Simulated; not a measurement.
**A bilayer of two PtS₂ sheets of the 1T type, the upper one turned by 180 degrees about the normal: a line through an energy map**

How does the energy of a bilayer of two PtS₂ sheets of the 1T type, the upper one turned by 180 degrees about the normal (6 atoms in the cell) vary with slide of the upper layer along the long diagonal of the hexagonal surface cell, from S6 above S2, at distance between the facing planes of atoms = 3.21 Å?

Method: DFT PBE+D3(BJ), scalar-relativistic, plane waves, PAW.

3 further runs of the same task are left out: 3 set aside as unsound or not needed.

### 1 The system as given

The structure is hexagonal, space group P-6m2 (No. 187). The conventional cell has a = 3.541 Å, b = 3.541 Å, c = 22.468 Å, α = 90.00°, β = 90.00°, γ = 120.00°. Pt (site symmetry 3m) has 6 S at 2.39 Å as nearest neighbours. S (site symmetry 3m) is surrounded by 3 Pt at 2.39 Å.

As a file:

```
CELL_PARAMETERS angstrom
3.54123 0.00000 0.00000
-1.77062 3.06680 0.00000
0.00000 0.00000 22.46779
ATOMIC_POSITIONS crystal
Pt 0.00000 0.00000 0.25556
S 0.33333 0.66667 0.31084
S 0.66667 0.33333 0.20029
Pt 0.00000 0.00000 0.50899
S 0.66667 0.33333 0.56427
S 0.33333 0.66667 0.45371
```

This is the geometry of the first run shown, built on a cell relaxed beforehand with the same method.

### 2 The scan

Atoms count from 1 in the order of the input.

The upper layer of a bilayer is slid along a line and lifted, both layers rigid.

The axes are (1) slide of the upper layer along the long diagonal of the hexagonal surface cell, from S6 above S2: 9 values from 0.00 to 5.45 Å, periodic; (2) distance between the facing planes of atoms: 6 values from 2.94 to 4.74 Å.

Nothing else is relaxed. Energies count from the two layers apart. Points are written as (first, second).

### 3 The run at (0.00 Å, 3.21 Å)

A dipole layer in the vacuum cancels the field that periodic copies would set up if the slab's two faces differ.

Input file input.yaml:

```yaml
crystal:
  lattice:
    - [3.541233461, 0.0, 0.0]
    - [-1.7706167305, 3.066798138, 0.0]
    - [0.0, 0.0, 22.4677893888]
  atoms:
    - { symbol: Pt, position: [0.0, 0.0, 0.2555635202] }
    - { symbol: S, position: [0.3333333333, 0.6666666667, 0.3108403134] }
    - { symbol: S, position: [0.6666666667, 0.3333333333, 0.200286727] }
    - { symbol: Pt, position: [1.0, 1.0, 0.5089883052] }
    - { symbol: S, position: [0.6666666667, 0.3333333333, 0.5642650983] }
    - { symbol: S, position: [0.3333333333, 0.6666666667, 0.453711512] }
basis:
  ecutwfc: 420
kpoints:
  mp_grid: { grid: [9, 9, 1] }
hamiltonian:
  xc: pbe
  dispersion: d3bj
scf:
  occupations: { method: gaussian, width: 0.05 }
output:
  forces: true
  eigenvalues: true
efield:
  axis: 3
  dipole_correction: true
  ramp_width: 0.04
```

Started as:

```sh
dft run input.yaml --threads 1 --pin off --max-ram 3072MiB --backend cpu --events-out ev --progress --plain --runs-dir out
```

Further runs follow: the other points of the line.

Q: Predict the outcome of this session. Wanted: for each run, slide of the upper layer along the long diagonal of the hexagonal surface cell, from S6 above S2; energy; slope; binding energy against the separate layers.

As calculated:

```
slide of the upper layer along the long diagonal of the hexagonal surface cell, from S6 above S2 (Å)  step  energy (mJ/m²)  slope (mJ/m² per Å)  band gap on the k-mesh (eV)  binding energy against the separate layers (meV/Å²)
                                                                                                0.00     3            −222                    0                         1.13                                                −13.9
                                                                                                0.68     –            −280                 −142                         1.20                                                −17.5
                                                                                                1.36     4            −369                  −93                         1.33                                                −23.0
                                                                                                2.04     –            −398                    0                         1.40                                                −24.8
                                                                                                2.73     5            −387                   17                         1.34                                                −24.2
                                                                                                3.41     –            −387                  −17                         1.34                                                −24.2
                                                                                                4.09     6            −398                    0                         1.40                                                −24.8
                                                                                                4.77     –            −369                   93                         1.33                                                −23.0
                                                                                                5.45     7            −280                  142                         1.20                                                −17.5
```

Energies count from the two layers apart. Rows without a step come from runs not printed here or follow by symmetry. Slopes come from the forces (and the stress, where the cell changes), not from differences of energies.

What this shows: The lowest point of the line is at 2.04 Å, −398 mJ/m² from the zero. The line crosses 2 dips, all of one depth. Energies and slopes round the minimum, fitted together, put the minimum at 2.045 Å, with a curvature of about 92 mJ/m² per Å². The highest point computed, at 0.00 Å, lies 176 mJ/m² above the lowest. This is one cut through a surface in two coordinates; the map's lowest point lies off it. Spin-orbit coupling is left out, which matters for the bands of Pt.

The gaps are Kohn-Sham values of a semilocal functional, not quasiparticle or optical gaps. Such gaps usually fall short of the measured ones.

Run times: 7 timed runs behind this (inputs of 3 to 6 atoms) needed 7.2 s to 6.2 min of wall time each (median 14 s), on one thread of Arm Neoverse V2 or Intel Xeon 6975P-C (Granite Rapids). For example: PBE+D3(BJ) single point (5 runs, 6 atoms), 7.2 to 15 s each; PBE+D3(BJ) cell relaxation (3 atoms), 14 s. This isn't a like-for-like benchmark. The hosts were shared with other jobs. The program was a development build.
